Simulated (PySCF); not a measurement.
# C₆H₇ClF₂: runs on many settings, part 2 of 2

PySCF 2.14.0. Atoms count from 0. The steps go on from the part before.

## Step 5: J couplings: B97-D/LANL2DZ

Job settings and geometry (Å):

```
{"job": {"kind": "j", "xc": "B97-D", "basis": "LANL2DZ", "scf": {"max_cycle": 88}}, "charge": 0, "multiplicity": 1}
F     -2.153017     0.355138     1.636462
C     -2.103453     0.297232     1.524360
F     -2.701011    -0.320886    -0.344786
C     -0.533956     0.617578    -0.081895
C      0.020221    -0.075166    -1.344548
C      1.268503    -0.754396    -0.864671
C      1.597614    -0.341793     0.350061
Cl     2.958217    -0.832451     1.270254
C      0.646659     0.680805     0.903835
H     -1.338702    -1.244893     0.776175
H     -0.945017     1.604880    -0.298571
H     -0.698132    -0.777409    -1.769277
H      0.262290     0.655879    -2.118946
H      1.806684    -1.458305    -1.471359
H      0.344399     0.456882     1.927251
H      1.115025     1.667009     0.903166
```

Method: B97-D/LANL2DZ indirect spin-spin coupling, non-relativistic, gas phase.

The program printed:

```text
final grid: 139808 points
cycle   1  E = -335.6207699151  dE =  3.341e+01  |g| = 2.850e+00  |ddm| = 3.082e+01
cycle   2  E = -296.5019350059  dE =  3.912e+01  |g| = 7.104e+00  |ddm| = 1.193e+02
cycle   3  E = -337.3317796770  dE = -4.083e+01  |g| = 2.575e+00  |ddm| = 1.193e+02
cycle   4  E = -330.8422773426  dE =  6.490e+00  |g| = 4.648e+00  |ddm| = 1.264e+01
cycle   5  E = -340.1519130409  dE = -9.310e+00  |g| = 8.253e-01  |ddm| = 1.032e+01
cycle   6  E = -338.5733547593  dE =  1.579e+00  |g| = 2.633e+00  |ddm| = 6.278e+00
cycle   7  E = -340.2689613910  dE = -1.696e+00  |g| = 5.278e-01  |ddm| = 4.765e+00
cycle   8  E = -340.1645370906  dE =  1.044e-01  |g| = 7.133e-01  |ddm| = 4.916e+00
cycle   9  E = -340.3577808420  dE = -1.932e-01  |g| = 2.963e-01  |ddm| = 3.126e+00
cycle  10  E = -340.3718289850  dE = -1.405e-02  |g| = 2.057e-01  |ddm| = 8.487e-01
cycle  11  E = -340.3739880839  dE = -2.159e-03  |g| = 1.257e-01  |ddm| = 1.056e+00
cycle  12  E = -340.3789365535  dE = -4.948e-03  |g| = 1.100e-01  |ddm| = 1.466e+00
cycle  13  E = -340.3853359852  dE = -6.399e-03  |g| = 1.422e-02  |ddm| = 6.187e-01
cycle  14  E = -340.3852882407  dE =  4.774e-05  |g| = 1.696e-02  |ddm| = 1.064e-01
cycle  15  E = -340.3853556993  dE = -6.746e-05  |g| = 1.074e-02  |ddm| = 1.008e-01
cycle  16  E = -340.3853496371  dE =  6.062e-06  |g| = 1.129e-02  |ddm| = 1.305e-01
cycle  17  E = -340.3854091912  dE = -5.955e-05  |g| = 1.505e-03  |ddm| = 7.653e-02
cycle  18  E = -340.3854102838  dE = -1.093e-06  |g| = 2.360e-04  |ddm| = 8.377e-03
cycle  19  E = -340.3854102895  dE = -5.684e-09  |g| = 2.048e-04  |ddm| = 7.819e-04
cycle  20  E = -340.3854102938  dE = -4.314e-09  |g| = 1.665e-04  |ddm| = 2.077e-03
cycle  21  E = -340.3854103106  dE = -1.680e-08  |g| = 3.944e-05  |ddm| = 8.475e-04
cycle  22  E = -340.3854103110  dE = -3.702e-10  |g| = 1.656e-05  |ddm| = 9.882e-05
converged SCF energy = -340.3854103110

Indirect spin-spin couplings (Hz)
  i      j    bonds     total        FC       PSO       DSO        SD
  0 F    1 C    1 -170295.232 -172631.642  -306.883  2459.666   183.628
  0 F    2 F    2   4823.690  6068.481 -1715.021    -9.979   480.209
  0 F    3 C    2   1369.539  1417.250   -50.005    -1.962     4.256
  0 F    4 C    3    -47.182   -37.305    -8.164    -1.211    -0.502
  0 F    5 C    4    -10.743    -7.034    -2.144    -0.855    -0.711
  0 F    6 C    4     16.653    18.500    -1.049    -0.712    -0.086
  0 F    8 C    3    -10.627   -11.763     0.931    -0.722     0.928
  0 F    9 H    2  19632.952 19677.613   -27.618   -13.477    -3.566
  0 F   10 H    3   -203.625  -197.179    -0.997    -4.656    -0.793
  0 F   11 H    4    329.510   340.967    -5.310    -4.808    -1.339
  0 F   12 H    4    371.472   379.228    -2.965    -3.675    -1.117
  0 F   13 H    5    -24.534   -19.957    -1.477    -2.855    -0.244
  0 F   14 H    4    484.517   491.401    -8.869    -0.419     2.403
  0 F   15 H    4    639.211   643.513    -3.061    -1.926     0.686
  1 C    2 F    1    227.210    84.899   138.664     7.438    -3.791
  1 C    9 H    1     26.985    15.574     1.339    10.072         -
  1 C   10 H    2      2.997    -0.879    -0.081     3.957         -
  1 C   11 H    3      4.167     1.233     0.074     2.859         -
  1 C   12 H    3      3.344     1.592     0.077     1.675         -
  1 C   13 H    4      1.486     0.146     0.172     1.168         -
  1 C   14 H    3      3.407     0.580     0.726     2.101         -
  1 C   15 H    3      1.069    -0.391     0.424     1.036         -
  2 F    3 C    2    -78.660    71.457  -164.126     0.431    13.577
  2 F    4 C    3     -7.623    21.473   -29.128     0.196    -0.165
  2 F    5 C    4     -3.331     1.644    -4.114    -0.054    -0.807
  2 F    6 C    4      3.724     5.728    -0.437    -0.106    -1.461
  2 F    8 C    3     42.689    37.499     9.247    -0.107    -3.950
  2 F    9 H    2   1212.680  1285.333   -52.519     1.630   -21.764
  2 F   10 H    3     -4.100    -8.603     6.056     0.597    -2.152
  2 F   11 H    4     21.911    31.171    -0.797     1.586   -10.050
  2 F   12 H    4     28.162    33.905    -2.423    -0.395    -2.925
  2 F   13 H    5      2.514     1.249     1.580    -0.575     0.260
  2 F   14 H    4     13.687    38.765   -20.768    -0.582    -3.728
  2 F   15 H    4     40.035    45.241    -3.552    -0.954    -0.701
  3 C    9 H    2    125.679   126.345    -1.356     0.690         -
  3 C   10 H    1    131.380   130.023     0.238     1.118         -
  3 C   11 H    2     17.234    17.454    -0.253     0.032         -
  3 C   12 H    2     38.803    39.042    -0.230    -0.009         -
  3 C   13 H    3     11.238    11.516     0.136    -0.413         -
  3 C   14 H    2     23.051    24.042    -1.028     0.037         -
  3 C   15 H    2     44.870    45.004    -0.125    -0.010         -
  4 C    9 H    3     20.892    20.892    -0.307     0.307         -
  4 C   10 H    2      1.381     1.473    -0.092     0.000         -
  4 C   11 H    1    144.106   142.807     0.259     1.040         -
  4 C   12 H    1    149.485   148.104     0.340     1.041         -
  4 C   13 H    2      5.252     5.512    -0.002    -0.257         -
  4 C   14 H    3     -0.774    -0.362    -0.076    -0.336         -
  4 C   15 H    3     -2.855    -2.668    -0.037    -0.151         -
  5 C   10 H    3      4.179     4.433     0.092    -0.345         -
  5 C   11 H    2     -7.779    -7.652    -0.076    -0.051         -
  5 C   12 H    2     -6.686    -6.647    -0.000    -0.039         -
  5 C   13 H    1    183.168   182.158     0.006     1.005         -
  5 C   14 H    3      6.684     7.037     0.019    -0.373         -
  5 C   15 H    3      7.124     7.417    -0.023    -0.269         -
  6 C    9 H    4      5.869     5.668    -0.055     0.257         -
  6 C   10 H    3      4.810     5.061     0.074    -0.325         -
  6 C   11 H    3     10.048    10.264     0.146    -0.362         -
  6 C   12 H    3      9.302     9.548     0.003    -0.250         -
  6 C   13 H    2     -4.651    -2.986    -1.230    -0.436         -
  6 C   14 H    2     -9.943    -9.875    -0.080     0.012         -
  6 C   15 H    2    -10.275   -10.213    -0.071     0.010         -
  8 C    9 H    3     14.594    14.357    -0.057     0.295         -
  8 C   10 H    2     -2.561    -2.574     0.005     0.008         -
  8 C   11 H    3      3.346     3.624     0.060    -0.338         -
  8 C   12 H    3     -0.768    -0.673     0.052    -0.147         -
  8 C   13 H    3      6.358     6.723     0.118    -0.484         -
  8 C   14 H    1    147.887   146.427     0.299     1.161         -
  8 C   15 H    1    143.458   142.154     0.211     1.093         -
  9 H   10 H    3    -32.353   -31.928     0.529    -0.954         -
  9 H   11 H    4     39.706    38.688    -0.532     1.550         -
  9 H   12 H    4     51.505    52.131     0.468    -1.094         -
  9 H   13 H    5      0.195     0.325     0.133    -0.264         -
  9 H   14 H    4     92.010    91.312    -0.737     1.435         -
  9 H   15 H    4    104.835   105.604     0.404    -1.173         -
 10 H   11 H    3     -3.831    -3.195     0.438    -1.074         -
 10 H   12 H    3      3.294     2.874    -0.265     0.685         -
 10 H   13 H    4     -0.249     0.923     0.604    -1.776         -
 10 H   14 H    3     -3.727    -3.079     0.445    -1.094         -
 10 H   15 H    3      2.321     1.812    -0.187     0.696         -
 11 H   12 H    2    -21.118   -20.152     0.777    -1.743         -
 11 H   13 H    3      3.914     4.189     0.174    -0.449         -
 11 H   14 H    4      3.745     4.675     0.435    -1.365         -
 11 H   15 H    4      4.053     5.232     0.621    -1.800         -
 12 H   13 H    3      1.203     1.819     0.315    -0.931         -
 12 H   14 H    4      4.754     5.909     0.631    -1.785         -
 12 H   15 H    4      6.003     6.133     0.019    -0.149         -
 13 H   14 H    4     -2.820    -1.585     0.541    -1.776         -
 13 H   15 H    4     -5.662    -4.463     0.508    -1.707         -
 14 H   15 H    2    -16.117   -15.216     0.635    -1.535         -
```

Run time: 30 s. Hardware: 1 thread of Arm Neoverse V1, shared host.

A normal end doesn't make this result sound: one atom of the first bond was moved so that the bond is 0.1 times as long; the basis LANL2DZ leaves the core to a potential or lacks core functions, which properties at the nuclei need; the reference is near a triplet instability, so Fermi-contact and spin-dipole terms are unreliable. Its HOMO lies at -4.73 eV, against -8.40 eV in step 4 (CAM-B3LYP/6-31G), a different level, so the two don't compare directly.

## Step 6: Shielding tensors: PBE0/pcSseg-1

Settings changed since step 5:

```diff
@@ -1,4 +1,4 @@
-{"job": {"kind": "j", "xc": "B97-D", "basis": "LANL2DZ", "scf": {"max_cycle": 88}}, "charge": 0, "multiplicity": 1}
+{"job": {"kind": "nmr", "xc": "PBE0", "basis": "pcSseg-1", "pop": false, "gauge": [0, 0, 50], "scf": {"max_cycle": 70}}, "charge": 0, "multiplicity": 1}
 F     -2.153017     0.355138     1.636462
-C     -2.103453     0.297232     1.524360
+C     -1.657377    -0.223925     0.515439
 F     -2.701011    -0.320886    -0.344786
```

Method: common gauge origin PBE0/pcSseg-1 NMR shielding, non-relativistic, gas phase.

The program printed:

```text
final grid: 139808 points
cycle   1  E = -891.9608074152  dE =  1.382e+00  |g| = 7.011e-01  |ddm| = 3.683e+00
cycle   2  E = -891.8913343191  dE =  6.947e-02  |g| = 9.854e-01  |ddm| = 1.011e+00
cycle   3  E = -892.0468166631  dE = -1.555e-01  |g| = 7.691e-02  |ddm| = 6.206e-01
cycle   4  E = -892.0476955634  dE = -8.789e-04  |g| = 4.826e-02  |ddm| = 1.182e-01
cycle   5  E = -892.0482394645  dE = -5.439e-04  |g| = 1.270e-02  |ddm| = 5.300e-02
cycle   6  E = -892.0482719438  dE = -3.248e-05  |g| = 3.629e-03  |ddm| = 1.285e-02
cycle   7  E = -892.0482746478  dE = -2.704e-06  |g| = 9.810e-04  |ddm| = 3.879e-03
cycle   8  E = -892.0482748621  dE = -2.143e-07  |g| = 1.631e-04  |ddm| = 1.258e-03
cycle   9  E = -892.0482748674  dE = -5.311e-09  |g| = 6.949e-05  |ddm| = 2.259e-04
cycle  10  E = -892.0482748686  dE = -1.184e-09  |g| = 1.418e-05  |ddm| = 8.932e-05
cycle  11  E = -892.0482748686  dE = -4.752e-11  |g| = 3.776e-06  |ddm| = 2.031e-05
converged SCF energy = -892.0482748686

GIAO shielding tensors (ppm)
atom      isotropic    diamagn.    paramagn.     s11        s22        s33       span
  0 F      762.032    3465.861   -2703.829    234.915    889.976   1161.206    926.291
  1 C      131.975     923.877    -791.902    -72.183    155.522    312.585    384.768
  2 F       99.423   -1354.690    1454.113   -271.234    -62.725    632.228    903.462
  3 C      -40.300    -201.108     160.808   -412.363   -153.599    445.064    857.427
  4 C     -531.055   -2529.805    1998.750   -957.055   -861.991    225.880   1182.935
  5 C     -764.772   -2057.068    1292.296  -1526.705   -938.232    170.621   1697.326
  6 C     -332.434     569.163    -901.596   -881.499   -586.129    470.328   1351.827
  7 Cl     522.792    2274.379   -1751.586   -528.067    612.323   1484.121   2012.188
  8 C      476.165    2221.719   -1745.554    -95.142    576.497    947.141   1042.283
  9 H      244.330    1590.650   -1346.320   -380.456    311.178    802.269   1182.725
 10 H     -220.843   -1213.869     993.026   -857.397   -362.922    557.791   1415.188
 11 H     -647.619   -3277.564    2629.946  -1112.483  -1035.343    204.970   1317.452
 12 H     -747.330   -4091.465    3344.135  -1239.939  -1157.218    155.167   1395.106
 13 H     -822.027   -3208.300    2386.272  -1495.989  -1169.078    198.985   1694.974
 14 H      855.722    4726.655   -3870.933     32.283   1182.502   1352.381   1320.098
 15 H      171.068     864.805    -693.736   -588.868    252.119    849.954   1438.822
```

It took 18 s on 1 thread of Arm Neoverse V1, shared host; peak memory 1 GiB.

It converged, yet the result is unsound: a common gauge origin replaces GIAOs, so the shieldings depend on where the origin lies. Its shieldings differ from those of step 4 (CAM-B3LYP/6-31G) by up to 849 ppm (H13).

## Step 7: Summary of results

The summary covers parts 1 to 2.

| quantity | value |
| --- | --- |
| lowest singlet (PBE0/def2-SVPD) | 6.56 eV (189 nm), f = 0.002 |
| potential on the surface of density 0.002 e/bohr³, 1st and 99th percentile | -0.82 V and 1.12 V |
| ¹³C shifts against TMS (CAM-B3LYP/6-31G) | 137.6, 124.7, 120.0, 43.9, 40.3, 33.6 ppm |
| ¹H shifts against TMS (CAM-B3LYP/6-31G) | 6.01, 5.67, 2.94, 2.84, 2.56, 2.47, 2.45 ppm |
| ¹⁹F shifts against CFCl3 (CAM-B3LYP/6-31G) | -141.1, -142.3 ppm |
| shieldings of Cl (CAM-B3LYP/6-31G) | Cl7 811.5 ppm |
| property runs in this session | 5, of which 1 failed and 2 gave unsound results |

**Reading.** Single values in the summary come from the first sound run of each kind (PBE0/def2-SVPD; CAM-B3LYP/6-31G), which need not be the best level. The first singlet state (HOMO→LUMO+1 0.83, HOMO→LUMO+2 0.10) lies at 6.56 eV and is weak. At CAM-B3LYP/6-31G: The widest tensor belongs to Cl7: span 411 ppm, with a paramagnetic part of -332 ppm.
